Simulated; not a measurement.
# Si18H6C37: the cost of one run

Computed with an electronic-structure code (DFT PBE+D3(BJ), scalar-relativistic, plane waves, PAW, and further levels as typed in the inputs, unless a step's input says otherwise).

### Step 1. The starting structure

The structure is trigonal, space group P3 (No. 143). Conventional cell: a = 10.669 Å, b = 10.669 Å, c = 24.070 Å, α = 90.00°, β = 90.00°, γ = 120.00°. H (site symmetry 1) has 1 C at 1.10 Å as nearest neighbours. H (site symmetry 3) is surrounded by 1 C at 1.10 Å. Only part of the 48 independent sites is listed.

As a file:

```
H C Si
1.0
     9.24000    5.33472    0.00000
    -9.24000    5.33472    0.00000
     0.00000    0.00000   24.07000
H C Si
12 74 36
Direct
  0.00000 0.50000 0.31159
  0.16667 0.83333 0.31159
  0.00000 0.00000 0.31159
  0.16667 0.33333 0.31159
  0.33333 0.66667 0.31159
  0.33333 0.16667 0.31159
  0.50000 0.50000 0.31159
  0.66667 0.83333 0.31159
  0.50000 0.00000 0.31159
  0.66667 0.33333 0.31159
  0.83333 0.66667 0.31159
  0.83333 0.16667 0.31159
  0.00000 0.50000 0.35729
  0.16667 0.83333 0.35729
  0.00000 0.00000 0.35729
  0.16667 0.33333 0.35729
  0.33333 0.66667 0.35729
  0.33333 0.16667 0.35729
  0.50000 0.50000 0.35729
  0.66667 0.83333 0.35729
  0.50000 0.00000 0.35729
  0.66667 0.33333 0.35729
  0.83333 0.66667 0.35729
  0.83333 0.16667 0.35729
  0.16667 0.66667 0.46199
  0.33333 0.00000 0.46199
  0.16667 0.16667 0.46199
  0.33333 0.50000 0.46199
  0.50000 0.83333 0.46199
  0.50000 0.33333 0.46199
  0.66667 0.66667 0.46199
  0.83333 0.00000 0.46199
  0.66667 0.16667 0.46199
  0.83333 0.50000 0.46199
  0.00000 0.83333 0.46199
  0.00000 0.33333 0.46199
  0.16667 0.50000 0.56668
  0.33333 0.83333 0.56668
  0.16667 0.00000 0.56668
  0.33333 0.33333 0.56668
  0.50000 0.66667 0.56668
  0.50000 0.16667 0.56668
  0.66667 0.50000 0.56668
  0.83333 0.83333 0.56668
  0.66667 0.00000 0.56668
  0.83333 0.33333 0.56668
  0.00000 0.66667 0.56668
  0.00000 0.16667 0.56668
  0.05263 0.63158 0.68841
  0.17544 0.77193 0.68841
  0.15789 0.89474 0.68841
  0.28070 0.03509 0.68841
  0.00000 0.00000 0.68841
  0.12281 0.14035 0.68841
  0.10526 0.26316 0.68841
  0.22807 0.40351 0.68841
  0.21053 0.52632 0.68841
  0.33333 0.66667 0.68841
  0.31579 0.78947 0.68841
  0.43860 0.92982 0.68841
  0.26316 0.15789 0.68841
  0.38596 0.29825 0.68841
  0.36842 0.42105 0.68841
  0.49123 0.56140 0.68841
  0.47368 0.68421 0.68841
  0.59649 0.82456 0.68841
  0.57895 0.94737 0.68841
  0.70175 0.08772 0.68841
  0.42105 0.05263 0.68841
  0.54386 0.19298 0.68841
  0.52632 0.31579 0.68841
  0.64912 0.45614 0.68841
  0.63158 0.57895 0.68841
  0.75439 0.71930 0.68841
  0.73684 0.84211 0.68841
  0.85965 0.98246 0.68841
  0.68421 0.21053 0.68841
  0.80702 0.35088 0.68841
  0.78947 0.47368 0.68841
  0.91228 0.61404 0.68841
  0.89474 0.73684 0.68841
  0.01754 0.87719 0.68841
  0.84211 0.10526 0.68841
  0.96491 0.24561 0.68841
  0.94737 0.36842 0.68841
  0.07018 0.50877 0.68841
  0.16667 0.66667 0.38346
  0.33333 0.00000 0.38346
  0.16667 0.16667 0.38346
  0.33333 0.50000 0.38346
  0.50000 0.83333 0.38346
  0.50000 0.33333 0.38346
  0.66667 0.66667 0.38346
  0.83333 0.00000 0.38346
  0.66667 0.16667 0.38346
  0.83333 0.50000 0.38346
  0.00000 0.83333 0.38346
  0.00000 0.33333 0.38346
  0.16667 0.50000 0.48816
  0.33333 0.83333 0.48816
  0.16667 0.00000 0.48816
  0.33333 0.33333 0.48816
  0.50000 0.66667 0.48816
  0.50000 0.16667 0.48816
  0.66667 0.50000 0.48816
  0.83333 0.83333 0.48816
  0.66667 0.00000 0.48816
  0.83333 0.33333 0.48816
  0.00000 0.66667 0.48816
  0.00000 0.16667 0.48816
  0.00000 0.50000 0.59285
  0.16667 0.83333 0.59285
  0.00000 0.00000 0.59285
  0.16667 0.33333 0.59285
  0.33333 0.66667 0.59285
  0.33333 0.16667 0.59285
  0.50000 0.50000 0.59285
  0.66667 0.83333 0.59285
  0.50000 0.00000 0.59285
  0.66667 0.33333 0.59285
  0.83333 0.66667 0.59285
  0.83333 0.16667 0.59285
```

### Step 2. Relaxing the atoms: Si36H12C74 interface cell, no spin

The input, input.yaml:

```yaml
crystal:
  lattice:
    - [9.24, 5.3347164873, 0.0]
    - [-9.24, 5.3347164873, 0.0]
    - [0.0, 0.0, 24.07]
  atoms:
    - { symbol: H, position: [0.0, 0.5, 0.3115911924] }
    - { symbol: H, position: [0.1666666667, 0.8333333333, 0.3115911924] }
    - { symbol: H, position: [0.0, 0.0, 0.3115911924] }
    - { symbol: H, position: [0.1666666667, 0.3333333333, 0.3115911924] }
    - { symbol: H, position: [0.3333333333, 0.6666666667, 0.3115911924] }
    - { symbol: H, position: [0.3333333333, 0.1666666667, 0.3115911924] }
    - { symbol: H, position: [0.5, 0.5, 0.3115911924] }
    - { symbol: H, position: [0.6666666667, 0.8333333333, 0.3115911924] }
    - { symbol: H, position: [0.5, 0.0, 0.3115911924] }
    - { symbol: H, position: [0.6666666667, 0.3333333333, 0.3115911924] }
    - { symbol: H, position: [0.8333333333, 0.6666666667, 0.3115911924] }
    - { symbol: H, position: [0.8333333333, 0.1666666667, 0.3115911924] }
    - { symbol: C, position: [0.0, 0.5, 0.3572912339] }
    - { symbol: C, position: [0.1666666667, 0.8333333333, 0.3572912339] }
    - { symbol: C, position: [0.0, 0.0, 0.3572912339] }
    - { symbol: C, position: [0.1666666667, 0.3333333333, 0.3572912339] }
    - { symbol: C, position: [0.3333333333, 0.6666666667, 0.3572912339] }
    - { symbol: C, position: [0.3333333333, 0.1666666667, 0.3572912339] }
    - { symbol: C, position: [0.5, 0.5, 0.3572912339] }
    - { symbol: C, position: [0.6666666667, 0.8333333333, 0.3572912339] }
    - { symbol: C, position: [0.5, 0.0, 0.3572912339] }
    - { symbol: C, position: [0.6666666667, 0.3333333333, 0.3572912339] }
    - { symbol: C, position: [0.8333333333, 0.6666666667, 0.3572912339] }
    - { symbol: C, position: [0.8333333333, 0.1666666667, 0.3572912339] }
    - { symbol: Si, position: [0.1666666667, 0.6666666667, 0.3834648941] }
    - { symbol: Si, position: [0.3333333333, 0.0, 0.3834648941] }
    - { symbol: Si, position: [0.1666666667, 0.1666666667, 0.3834648941] }
    - { symbol: Si, position: [0.3333333333, 0.5, 0.3834648941] }
    - { symbol: Si, position: [0.5, 0.8333333333, 0.3834648941] }
    - { symbol: Si, position: [0.5, 0.3333333333, 0.3834648941] }
    - { symbol: Si, position: [0.6666666667, 0.6666666667, 0.3834648941] }
    - { symbol: Si, position: [0.8333333333, 0.0, 0.3834648941] }
    - { symbol: Si, position: [0.6666666667, 0.1666666667, 0.3834648941] }
    - { symbol: Si, position: [0.8333333333, 0.5, 0.3834648941] }
    - { symbol: Si, position: [0.0, 0.8333333333, 0.3834648941] }
    - { symbol: Si, position: [0.0, 0.3333333333, 0.3834648941] }
    - { symbol: C, position: [0.1666666667, 0.6666666667, 0.4619858745] }
    - { symbol: C, position: [0.3333333333, 0.0, 0.4619858745] }
    - { symbol: C, position: [0.1666666667, 0.1666666667, 0.4619858745] }
    - { symbol: C, position: [0.3333333333, 0.5, 0.4619858745] }
    - { symbol: C, position: [0.5, 0.8333333333, 0.4619858745] }
    - { symbol: C, position: [0.5, 0.3333333333, 0.4619858745] }
    - { symbol: C, position: [0.6666666667, 0.6666666667, 0.4619858745] }
    - { symbol: C, position: [0.8333333333, 0.0, 0.4619858745] }
    - { symbol: C, position: [0.6666666667, 0.1666666667, 0.4619858745] }
    - { symbol: C, position: [0.8333333333, 0.5, 0.4619858745] }
    - { symbol: C, position: [0.0, 0.8333333333, 0.4619858745] }
    - { symbol: C, position: [0.0, 0.3333333333, 0.4619858745] }
    - { symbol: Si, position: [0.1666666667, 0.5, 0.4881595347] }
    - { symbol: Si, position: [0.3333333333, 0.8333333333, 0.4881595347] }
    - { symbol: Si, position: [0.1666666667, 0.0, 0.4881595347] }
    - { symbol: Si, position: [0.3333333333, 0.3333333333, 0.4881595347] }
    - { symbol: Si, position: [0.5, 0.6666666667, 0.4881595347] }
    - { symbol: Si, position: [0.5, 0.1666666667, 0.4881595347] }
    - { symbol: Si, position: [0.6666666667, 0.5, 0.4881595347] }
    - { symbol: Si, position: [0.8333333333, 0.8333333333, 0.4881595347] }
    - { symbol: Si, position: [0.6666666667, 0.0, 0.4881595347] }
    - { symbol: Si, position: [0.8333333333, 0.3333333333, 0.4881595347] }
    - { symbol: Si, position: [0.0, 0.6666666667, 0.4881595347] }
    - { symbol: Si, position: [0.0, 0.1666666667, 0.4881595347] }
    - { symbol: C, position: [0.1666666667, 0.5, 0.5666805152] }
    - { symbol: C, position: [0.3333333333, 0.8333333333, 0.5666805152] }
    - { symbol: C, position: [0.1666666667, 0.0, 0.5666805152] }
    - { symbol: C, position: [0.3333333333, 0.3333333333, 0.5666805152] }
    - { symbol: C, position: [0.5, 0.6666666667, 0.5666805152] }
    - { symbol: C, position: [0.5, 0.1666666667, 0.5666805152] }
    - { symbol: C, position: [0.6666666667, 0.5, 0.5666805152] }
    - { symbol: C, position: [0.8333333333, 0.8333333333, 0.5666805152] }
    - { symbol: C, position: [0.6666666667, 0.0, 0.5666805152] }
    - { symbol: C, position: [0.8333333333, 0.3333333333, 0.5666805152] }
    - { symbol: C, position: [0.0, 0.6666666667, 0.5666805152] }
    - { symbol: C, position: [0.0, 0.1666666667, 0.5666805152] }
    - { symbol: Si, position: [0.0, 0.5, 0.5928541753] }
    - { symbol: Si, position: [0.1666666667, 0.8333333333, 0.5928541753] }
    - { symbol: Si, position: [0.0, 0.0, 0.5928541753] }
    - { symbol: Si, position: [0.1666666667, 0.3333333333, 0.5928541753] }
    - { symbol: Si, position: [0.3333333333, 0.6666666667, 0.5928541753] }
    - { symbol: Si, position: [0.3333333333, 0.1666666667, 0.5928541753] }
    - { symbol: Si, position: [0.5, 0.5, 0.5928541753] }
    - { symbol: Si, position: [0.6666666667, 0.8333333333, 0.5928541753] }
    - { symbol: Si, position: [0.5, 0.0, 0.5928541753] }
    - { symbol: Si, position: [0.6666666667, 0.3333333333, 0.5928541753] }
    - { symbol: Si, position: [0.8333333333, 0.6666666667, 0.5928541753] }
    - { symbol: Si, position: [0.8333333333, 0.1666666667, 0.5928541753] }
    - { symbol: C, position: [0.0526315789, 0.6315789474, 0.6884088076] }
    - { symbol: C, position: [0.1754385965, 0.7719298246, 0.6884088076] }
    - { symbol: C, position: [0.1578947368, 0.8947368421, 0.6884088076] }
    - { symbol: C, position: [0.2807017544, 0.0350877193, 0.6884088076] }
    - { symbol: C, position: [0.0, 0.0, 0.6884088076] }
    - { symbol: C, position: [0.1228070175, 0.1403508772, 0.6884088076] }
    - { symbol: C, position: [0.1052631579, 0.2631578947, 0.6884088076] }
    - { symbol: C, position: [0.2280701754, 0.4035087719, 0.6884088076] }
    - { symbol: C, position: [0.2105263158, 0.5263157895, 0.6884088076] }
    - { symbol: C, position: [0.3333333333, 0.6666666667, 0.6884088076] }
    - { symbol: C, position: [0.3157894737, 0.7894736842, 0.6884088076] }
    - { symbol: C, position: [0.4385964912, 0.9298245614, 0.6884088076] }
    - { symbol: C, position: [0.2631578947, 0.1578947368, 0.6884088076] }
    - { symbol: C, position: [0.3859649123, 0.298245614, 0.6884088076] }
    - { symbol: C, position: [0.3684210526, 0.4210526316, 0.6884088076] }
    - { symbol: C, position: [0.4912280702, 0.5614035088, 0.6884088076] }
    - { symbol: C, position: [0.4736842105, 0.6842105263, 0.6884088076] }
    - { symbol: C, position: [0.5964912281, 0.8245614035, 0.6884088076] }
    - { symbol: C, position: [0.5789473684, 0.9473684211, 0.6884088076] }
    - { symbol: C, position: [0.701754386, 0.0877192982, 0.6884088076] }
    - { symbol: C, position: [0.4210526316, 0.0526315789, 0.6884088076] }
    - { symbol: C, position: [0.5438596491, 0.1929824561, 0.6884088076] }
    - { symbol: C, position: [0.5263157895, 0.3157894737, 0.6884088076] }
    - { symbol: C, position: [0.649122807, 0.4561403509, 0.6884088076] }
    - { symbol: C, position: [0.6315789474, 0.5789473684, 0.6884088076] }
    - { symbol: C, position: [0.7543859649, 0.7192982456, 0.6884088076] }
    - { symbol: C, position: [0.7368421053, 0.8421052632, 0.6884088076] }
    - { symbol: C, position: [0.8596491228, 0.9824561404, 0.6884088076] }
    - { symbol: C, position: [0.6842105263, 0.2105263158, 0.6884088076] }
    - { symbol: C, position: [0.8070175439, 0.350877193, 0.6884088076] }
    - { symbol: C, position: [0.7894736842, 0.4736842105, 0.6884088076] }
    - { symbol: C, position: [0.9122807018, 0.6140350877, 0.6884088076] }
    - { symbol: C, position: [0.8947368421, 0.7368421053, 0.6884088076] }
    - { symbol: C, position: [0.0175438596, 0.8771929825, 0.6884088076] }
    - { symbol: C, position: [0.8421052632, 0.1052631579, 0.6884088076] }
    - { symbol: C, position: [0.9649122807, 0.2456140351, 0.6884088076] }
    - { symbol: C, position: [0.9473684211, 0.3684210526, 0.6884088076] }
    - { symbol: C, position: [0.0701754386, 0.5087719298, 0.6884088076] }
scf:
  occupations: { method: gaussian, width: 0.1 }
output:
  forces: true
  stress: false
  write_density: true
  write_potential: true
  elf: true
  volumetric_format: npy
kpoints:
  mp_grid: { grid: [1, 1, 1] }
efield:
  axis: 3
  dipole_correction: true
hamiltonian:
  xc: pbe
  dispersion: d3bj
relax:
  f_tol: 0.05
  max_steps: 45
  constraints:
    - { sites: [12, 13, 14, 15, 16, 17, 18, 19, 20, 21, 22, 23, 24, 25, 26, 27, 28, 29, 30, 31, 32, 33, 34, 35] }
```

Launch:

```bash
> dft run input.yaml --threads 8 --pin off --max-ram 24064MiB --backend cpu --events-out ev --progress --plain --runs-dir out
```

**Question.** How long does this run take on 8 threads of Intel Xeon 6975P-C (Granite Rapids), shared host, and how much memory does it need?

About 79 s, with a peak of 2.8 GiB.
